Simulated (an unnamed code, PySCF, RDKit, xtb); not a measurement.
# Which structure has the formula CH6CuSbSi?, part 2 of 2

Task: start from the formula CH6CuSbSi, draw up candidate structures, narrow them down in stages, and characterise the one that lies lowest at 298.15 K.

xtb, the unnamed code and PySCF; isolated molecules. Earlier steps stand in the parts before.

### Step 11. c431a at CCSD(T)/def2-SVP

input.yaml

```yaml
crystal:
  periodic: [false, false, false]
  atoms:
    - symbol: C
      position_ang: [0.153436, -0.864719, -2.065247]
    - symbol: Cu
      position_ang: [-0.211145, 0.441921, -0.655624]
    - symbol: Sb
      position_ang: [1.112339, -0.197402, 1.566134]
    - symbol: Si
      position_ang: [1.401442, -1.454864, -0.832061]
    - symbol: H
      position_ang: [0.601819, -0.512440, -3.004450]
    - symbol: H
      position_ang: [-0.676813, -1.562059, -2.247931]
    - symbol: H
      position_ang: [2.812099, -1.078209, -1.157949]
    - symbol: H
      position_ang: [1.358203, -2.880904, -0.368309]
    - symbol: H
      position_ang: [-0.284434, -1.130186, 1.933692]
    - symbol: H
      position_ang: [0.006538, 1.109488, 0.862307]
basis:
  gaussian:
    orbitals: def2-SVP
magnetization:
  spin_polarized: false
correlation:
  method: ccsd_t
  frozen_orbitals: {C: 1, Cu: 5, H: 0, Si: 5, Sb: 4}
```

Started as:

```sh
$ dft run input.yaml --threads 2 --pin off --max-ram 4350MiB --events-out events.jsonl --progress --plain --runs-dir runs
```

What it wrote (excerpt; [...] marks lines left out):

```text
Warning: RAYON_NUM_THREADS=2 ignored (pool sized by the plan → 2); use --threads N
Functional definition: HF
  name "HF"
[...]
1304 factors; integrals over basis functions are off by at most 1.3e-3 eV
[...]
mean field -60084.91293101 eV, -2208.0798231977 hartree, gradient 2.1e-6 eV, S^2 0.000000; 2 other end points of the search recorded, 0 dependent functions left out
15 core orbitals not correlated, not the lowest: weight in the atoms' cores, before any rotation towards them, 1.000 or more for the frozen orbitals, at most 0.000 for the correlated occupied ones
reference -60084.91293101 eV, -2208.0798231977 hartree; 24, 24 occupied and 80, 80 virtual orbitals, 1304 factors
second order -21.61081705 eV of doubles, -0.00000000 eV of singles
cycle   1  -20.05605509 eV  change     1.6e0 eV  update   2.3e-1
[...]
cycle  14  -21.51287629 eV  change   -3.1e-6 eV  update   2.8e-5
perturbative correction -0.96410054 eV, -0.0354300415 hartree
Total energy: -60107.38990784 eV, -2208.9058368609 hartree
```

Wall time 57 s (2 threads of Intel Xeon at 2.50GHz (Skylake/Cascade Lake), shared host); peak memory 0.76 GiB.

For c637b the log finds that unrestricted Hartree-Fock orbitals lie lower, a sign to watch the closed-shell reference there.

### Step 12. Putting it together

Energies in kcal/mol from c483a; G adds the thermal terms to the CCSD(T)/def2-SVP + MP2/def2-TZVPP - MP2/def2-SVP energy.

```tsv
label	SMILES	spin	PBE0-D3(BJ)/def2-SVP	HF/def2-SVP	MP2/def2-SVP	CCSD(T)/def2-SVP + MP2/def2-TZVPP - MP2/def2-SVP	G	share at equilibrium	T1
c483a	[CH3][SiH2]1[Cu][SbH]1 ‡	singlet	0.0	0.0	0.0	0.0	0.0	100.0 %	0.019
c431a	[H]1[Cu]2[CH2][SiH2][SbH]12 ‡	singlet	22.0	35.1	20.2	17.8	15.7	< 0.1 %	0.021
c637b	[CH3][SiH][Cu][SbH2] ‡	singlet	28.0	34.3	29.2	26.2	23.9	< 0.1 %	0.023
```

‡ marks the bonded skeleton alone, with all bonds drawn single: no Lewis structure was assigned that passes a check against the bond lengths.

Lowest found: c483a, `[CH3][SiH2]1[Cu][SbH]1` ‡, a singlet of point group C1. Bond lengths: Cu2–Sb3 2.481 Å, C1–Si4 1.880 Å, Cu2–Si4 2.407 Å, Sb3–Si4 2.620 Å, C1–H5 1.101 Å, C1–H6 1.100 Å, C1–H7 1.101 Å, Si4–H8 1.495 Å, Sb3–H9 1.724 Å, Si4–H10 1.583 Å. Some angles: Cu2–Sb3–Si4 56.2°, Sb3–Cu2–Si4 64.8°, C1–Si4–Cu2 123.8°, C1–Si4–Sb3 113.4°, Cu2–Si4–Sb3 59.0°, Cu2–Sb3–H9 88.0°, Si4–Sb3–H9 88.5°, C1–Si4–H8 112.2°, C1–Si4–H10 103.6°, Cu2–Si4–H8 121.2°.

```xyz
10

C    -0.9628   -2.4870   -0.1002
Cu   -0.9154    1.2285   -0.8442
Sb   -1.9573    0.8506    1.3752
Si   -0.2392   -0.7927    0.2745
H    -0.2555   -3.1189   -0.6582
H    -1.8872   -2.3900   -0.6893
H    -1.2178   -2.9905    0.8452
H     1.0741   -0.8843    0.9822
H    -0.6294    1.6983    2.0758
H     0.2217   -0.2626   -1.1446
```

‡ marks the bonded skeleton alone, with all bonds drawn single: no Lewis structure was assigned that passes a check against the bond lengths.

### Step 13. Density, orbitals and dipole (PBE0/def2-TZVPD)

input.yaml

```yaml
crystal:
  periodic: [false, false, false]
  atoms:
    - symbol: C
      position_ang: [-0.962807, -2.486955, -0.100156]
    - symbol: Cu
      position_ang: [-0.915420, 1.228464, -0.844157]
    - symbol: Sb
      position_ang: [-1.957330, 0.850566, 1.375187]
    - symbol: Si
      position_ang: [-0.239155, -0.792740, 0.274462]
    - symbol: H
      position_ang: [-0.255456, -3.118936, -0.658223]
    - symbol: H
      position_ang: [-1.887234, -2.390017, -0.689282]
    - symbol: H
      position_ang: [-1.217754, -2.990529, 0.845179]
    - symbol: H
      position_ang: [1.074122, -0.884329, 0.982248]
    - symbol: H
      position_ang: [-0.629426, 1.698275, 2.075847]
    - symbol: H
      position_ang: [0.221747, -0.262627, -1.144580]
basis:
  gaussian:
    orbitals: def2-TZVPD
hamiltonian:
  xc: {name: PBE0}
output: {forces: true, orbitals: {seedname: orbitals}}
```

Started as:

```sh
$ dft run input.yaml --threads 2 --pin off --max-ram 4350MiB --events-out events.jsonl --progress --plain --runs-dir runs
```

What it wrote (excerpt; [...] marks lines left out):

```text
Warning: RAYON_NUM_THREADS=2 ignored (pool sized by the plan → 2); use --threads N
Functional definition: PBE0
  name "PBE0"
[...]
1807 factors; their error is unknown
[...]
mean field -60181.35070380 eV, -2211.6238459802 hartree, gradient 3.6e-5 eV, S^2 0.000000; 0 other end points of the search recorded, 0 dependent functions left out
[...]
reference -60181.35074699 eV, -2211.6238475674 hartree; 39, 39 occupied and 199, 199 virtual orbitals, 1807 factors
[...]
Atom 5 at    -1.887234    -2.390017    -0.689282 Å, force     0.232060    -0.032020     0.142000 eV/Å
Atom 6 at    -1.217754    -2.990529     0.845179 Å, force     0.067655     0.118757    -0.232942 eV/Å
Atom 7 at     1.074122    -0.884329     0.982248 Å, force    -0.106851    -0.003492    -0.072951 eV/Å
Atom 8 at    -0.629426     1.698275     2.075847 Å, force    -0.081741    -0.048446    -0.044348 eV/Å
Atom 9 at     0.221747    -0.262627    -1.144580 Å, force    -0.029177    -0.016119     0.066111 eV/Å
Dipole moment:     0.162633    -0.145600    -0.516402 e Å
```

It took 26 s on 2 threads of Intel Xeon at 2.50GHz (Skylake/Cascade Lake), shared host; peak memory 0.88 GiB.

### Step 14. Frequencies after a tight-binding relaxation (GFN2-xTB)

start.xyz

```xyz
10
c483a
C     -0.962807    -2.486955    -0.100156
Cu    -0.915420     1.228464    -0.844157
Sb    -1.957330     0.850566     1.375187
Si    -0.239155    -0.792740     0.274462
H     -0.255456    -3.118936    -0.658223
H     -1.887234    -2.390017    -0.689282
H     -1.217754    -2.990529     0.845179
H      1.074122    -0.884329     0.982248
H     -0.629426     1.698275     2.075847
H      0.221747    -0.262627    -1.144580
```

Started as:

```sh
$ xtb start.xyz --gfn 2 --ohess tight
```

What it wrote (excerpt; [...] marks lines left out):

```text
[...]
         ::                     SUMMARY                     ::
         :::::::::::::::::::::::::::::::::::::::::::::::::::::
         :: total energy             -13.016907172268 Eh    ::
         :: gradient norm              0.000147498402 Eh/a0 ::
         :: HOMO-LUMO gap              0.839365029085 eV    ::
         ::.................................................::
         :: SCC energy               -13.103670732478 Eh    ::
         :: -> isotropic ES            0.021842346656 Eh    ::
         :: -> anisotropic ES          0.002921813535 Eh    ::
         :: -> anisotropic XC         -0.033059818996 Eh    ::
         :: -> dispersion             -0.008153868295 Eh    ::
         :: repulsion energy           0.086763560210 Eh    ::
         :: add. restraining           0.000000000000 Eh    ::
         :: total charge               0.000000000000 e     ::
         :::::::::::::::::::::::::::::::::::::::::::::::::::::
[...]
          | TOTAL ENERGY              -13.016907172259 Eh   |
          | TOTAL ENTHALPY            -12.951381860223 Eh   |
          | TOTAL FREE ENERGY         -12.997299589830 Eh   |
          | GRADIENT NORM               0.000147523483 Eh/α |
[...]
```

### Step 15. Electronic excitations (TD-CAM-B3LYP/def2-SVPD)

An in-house driver calls PySCF's response routines at TD-CAM-B3LYP/def2-SVPD; it has no typed input.

What it wrote:

```text
coarse grid: 41896 points
cycle   1  E = -2205.6102819094  dE = -1.983e+01  |g| = 5.650e+00  |ddm| = 1.388e+01
cycle   2  E = -2129.1132229564  dE =  7.650e+01  |g| = 1.068e+01  |ddm| = 6.564e+01
cycle   3  E = -2206.9524882956  dE = -7.784e+01  |g| = 3.667e+00  |ddm| = 6.554e+01
cycle   4  E = -2210.5096495957  dE = -3.557e+00  |g| = 2.300e+00  |ddm| = 1.101e+01
cycle   5  E = -2211.6284911012  dE = -1.119e+00  |g| = 4.402e-01  |ddm| = 4.462e+00
cycle   6  E = -2211.6896959035  dE = -6.120e-02  |g| = 2.224e-01  |ddm| = 1.100e+00
cycle   7  E = -2211.7054513475  dE = -1.576e-02  |g| = 3.582e-02  |ddm| = 4.421e-01
cycle   8  E = -2211.7060302393  dE = -5.789e-04  |g| = 1.246e-02  |ddm| = 9.361e-02
cycle   9  E = -2211.7061277894  dE = -9.755e-05  |g| = 5.231e-03  |ddm| = 3.787e-02
cycle  10  E = -2211.7061480534  dE = -2.026e-05  |g| = 1.760e-03  |ddm| = 1.628e-02
cycle  11  E = -2211.7061544277  dE = -6.374e-06  |g| = 6.779e-04  |ddm| = 1.256e-02
final grid: 82448 points
cycle  12  E = -2211.7060917947  dE = -6.993e-07  |g| = 6.304e-04  |ddm| = 3.346e-03
cycle  13  E = -2211.7060918166  dE = -2.191e-08  |g| = 1.150e-03  |ddm| = 2.487e-03
cycle  14  E = -2211.7060920219  dE = -2.053e-07  |g| = 1.597e-04  |ddm| = 1.352e-03
cycle  15  E = -2211.7060920514  dE = -2.953e-08  |g| = 9.057e-05  |ddm| = 5.733e-04
cycle  16  E = -2211.7060920671  dE = -1.568e-08  |g| = 2.340e-05  |ddm| = 6.558e-04
cycle  17  E = -2211.7060920675  dE = -4.584e-10  |g| = 6.236e-06  |ddm| = 1.064e-04
converged SCF energy = -2211.7060920675

Static polarisability (au): isotropic 118.415, principal 95.449 127.561 132.236

Singlet excitations
state   eV       nm        f      main configurations
  1   2.8684    432.2   0.06570   H->L 0.87
  2   3.5081    353.4   0.02003   H-1->L 0.80
  3   3.7686    329.0   0.00703   H->L+1 0.89
  4   4.1943    295.6   0.00562   H-3->L 0.80
  5   4.1982    295.3   0.00912   H-2->L 0.33, H-4->L 0.26, H-6->L 0.15
  6   4.3289    286.4   0.00480   H-4->L 0.56, H->L+2 0.18, H-5->L 0.08
  7   4.4186    280.6   0.01486   H->L+2 0.67, H-4->L 0.09
  8   4.6813    264.8   0.05254   H-5->L 0.57, H-6->L 0.09

Triplet excitations (Tamm-Dancoff, eV): 2.1458 3.2240 3.4380
```

The roots found:

```tsv
excited state	energy (eV)	strength
1	2.868	0.0657
2	3.508	0.0200
3	3.769	0.0070
4	4.194	0.0056
5	4.198	0.0091
6	4.329	0.0048
7	4.419	0.0149
8	4.681	0.0525
```

### Step 16. The cation at the same geometry (PBE0/def2-TZVPD)

input.yaml

```yaml
crystal:
  periodic: [false, false, false]
  atoms:
    - {symbol: C, position_ang: [-0.962807, -2.486955, -0.100156]}
    - {symbol: Cu, position_ang: [-0.915420, 1.228464, -0.844157]}
    - {symbol: Sb, position_ang: [-1.957330, 0.850566, 1.375187]}
    - {symbol: Si, position_ang: [-0.239155, -0.792740, 0.274462]}
    - {symbol: H, position_ang: [-0.255456, -3.118936, -0.658223]}
    - {symbol: H, position_ang: [-1.887234, -2.390017, -0.689282]}
    - {symbol: H, position_ang: [-1.217754, -2.990529, 0.845179]}
    - {symbol: H, position_ang: [1.074122, -0.884329, 0.982248]}
    - {symbol: H, position_ang: [-0.629426, 1.698275, 2.075847]}
    - {symbol: H, position_ang: [0.221747, -0.262627, -1.144580]}
basis:
  gaussian:
    orbitals: def2-TZVPD
total_charge: 1
magnetization:
  spin_polarized: true
  initial_magnetization: 1
hamiltonian:
  xc: {name: PBE0}
```

Started as:

```sh
$ dft run input.yaml --threads 2 --pin off --max-ram 4350MiB --events-out events.jsonl --progress --plain --runs-dir runs
```

What it wrote (excerpt; [...] marks lines left out):

```text
Warning: RAYON_NUM_THREADS=2 ignored (pool sized by the plan → 2); use --threads N
Functional definition: PBE0
  name "PBE0"
[...]
1807 factors; their error is unknown
[...]
mean field -60173.88647864 eV, -2211.3495407648 hartree, gradient 2.2e-5 eV, S^2 0.757064; 2 other end points of the search recorded, 0 dependent functions left out
reference -60173.88652365 eV, -2211.3495424190 hartree; 39, 38 occupied and 199, 200 virtual orbitals, 1807 factors
Total energy: -60173.88652365 eV, -2211.3495424190 hartree
```

Run time: 50 s. Hardware: 2 threads of Intel Xeon at 2.50GHz (Skylake/Cascade Lake), shared host; peak memory 1.1 GiB.

Difference from the parent: 7.46 eV.

### Step 17. The anion at the same geometry (PBE0/def2-TZVPD)

input.yaml, as its differences from that of step 16:

```diff
@@ -16,3 +16,3 @@
     orbitals: def2-TZVPD
-total_charge: 1
+total_charge: -1
 magnetization:
@@ -20,3 +20,5 @@
   initial_magnetization: 1
+scf:
+  lower_state_search: "off"
 hamiltonian:
-  xc: {name: PBE0}
+  xc: pbe0
```

Started as:

```sh
$ dft run input.yaml --threads 2 --pin off --max-ram 4350MiB --events-out events.jsonl --progress --plain --runs-dir runs
```

What it wrote (excerpt; [...] marks lines left out):

```text
Warning: RAYON_NUM_THREADS=2 ignored (pool sized by the plan → 2); use --threads N
Functional definition: PBE0
  name "PBE0"
[...]
1807 factors; their error is unknown
[...]
mean field -60182.00694434 eV, -2211.6479623751 hartree, gradient 9.7e-6 eV, S^2 0.753299; 0 other end points of the search recorded, 0 dependent functions left out
reference -60182.00698889 eV, -2211.6479640122 hartree; 40, 39 occupied and 198, 199 virtual orbitals, 1807 factors
Total energy: -60182.00698889 eV, -2211.6479640122 hartree
Checks for a lower state left out: stability, starts, cluster_reference, orbital_swaps, neighbouring_geometries, increment
```

Run time: 27 s. Hardware: 2 threads of Intel Xeon at 2.50GHz (Skylake/Cascade Lake), shared host; peak memory 1 GiB.

Parent less the species with the added electron: 0.66 eV.

### Step 18. The triplet at the same geometry (PBE0/def2-TZVPD)

input.yaml, as its differences from that of step 17:

```diff
@@ -14,11 +14,4 @@
 basis:
-  gaussian:
-    orbitals: def2-TZVPD
-total_charge: -1
-magnetization:
-  spin_polarized: true
-  initial_magnetization: 1
-scf:
-  lower_state_search: "off"
-hamiltonian:
-  xc: pbe0
+  gaussian: {orbitals: def2-TZVPD}
+hamiltonian: {xc: pbe0}
+magnetization: {spin_polarized: true, initial_magnetization: 2}
```

Started as:

```sh
$ dft run input.yaml --threads 2 --pin off --max-ram 4350MiB --events-out events.jsonl --progress --plain --runs-dir runs
```

What it wrote (excerpt; [...] marks lines left out):

```text
Warning: RAYON_NUM_THREADS=2 ignored (pool sized by the plan → 2); use --threads N
Functional definition: PBE0
  name "PBE0"
[...]
1807 factors; their error is unknown
[...]
mean field -60179.16971084 eV, -2211.5436959671 hartree, gradient 5.8e-5 eV, S^2 2.007849; 2 other end points of the search recorded, 0 dependent functions left out
reference -60179.16975554 eV, -2211.5436976099 hartree; 40, 38 occupied and 198, 200 virtual orbitals, 1807 factors
Total energy: -60179.16975554 eV, -2211.5436976099 hartree
```

Wall time 56 s (2 threads of Intel Xeon at 2.50GHz (Skylake/Cascade Lake), shared host); peak memory 1.1 GiB.

It lies 2.18 eV above the singlet.

### Step 19. What came out

The summary covers parts 1 to 2.

```
                                                       quantity                                                                     value
                                         lowest structure found                                     [CH3][SiH2]1[Cu][SbH]1 ‡, singlet, C1
                                                  next finalist         [H]1[Cu]2[CH2][SiH2][SbH]12 ‡, singlet, 15.7 kcal/mol higher in G
                      share at equilibrium, among the finalists                                                                   100.0 %
                                                         funnel  97 starts, 76 minima at GFN2-xTB, 20 screening runs, 6 relaxed, 3 ranked
harmonic wavenumbers, lowest and highest (PBE0-D3(BJ)/def2-SVP)                                                          86 and 3171 cm⁻¹
                            rotational constants, same geometry                                            0.06844, 0.04902, 0.03108 cm⁻¹
                                dipole moment (PBE0/def2-TZVPD)                                                                    2.69 D
                                  HOMO energy (PBE0/def2-TZVPD)                                                                  -5.71 eV
                                  LUMO energy (PBE0/def2-TZVPD)                                                                  -1.99 eV
                                HOMO–LUMO gap (PBE0/def2-TZVPD)                                                                   3.72 eV
                     lowest excitation (TD-CAM-B3LYP/def2-SVPD)                                                       2.87 eV (f = 0.066)
            lowest triplet excitation, same level, Tamm-Dancoff                                                                   2.15 eV
                                     vertical ionisation energy                                                                   7.46 eV
                                     vertical electron affinity                                                                   0.66 eV
                                  vertical triplet less singlet                                                                  +2.18 eV
```

In words: The lowest structure found is `[CH3][SiH2]1[Cu][SbH]1` ‡. Among the finalists first place is clear (15.7 kcal/mol); structures outside the list aren't covered. PBE0-D3(BJ)/def2-SVP, HF/def2-SVP and MP2/def2-SVP already put its bonding pattern lowest among the structures in one piece. A large T1 diagnostic among the finalists warns that one reference determinant may not suffice. It concerns: the finalist [H]1[Cu]2[CH2][SiH2][SbH]12 ‡ (singlet); the finalist [CH3][SiH][Cu][SbH2] ‡ (singlet). Spin-orbit coupling, which matters for elements this heavy, is left out. 14 minima inside the window were never screened. Lowest found is not proven lowest: the search is finite, and each finalist counts with one conformer. Patterns outside the rules of the enumeration were met only by chance. The lowest isomer need not be the one that is made and kept in a bottle, which depends on barriers.

‡ marks the bonded skeleton alone, with all bonds drawn single: no Lewis structure was assigned that passes a check against the bond lengths.
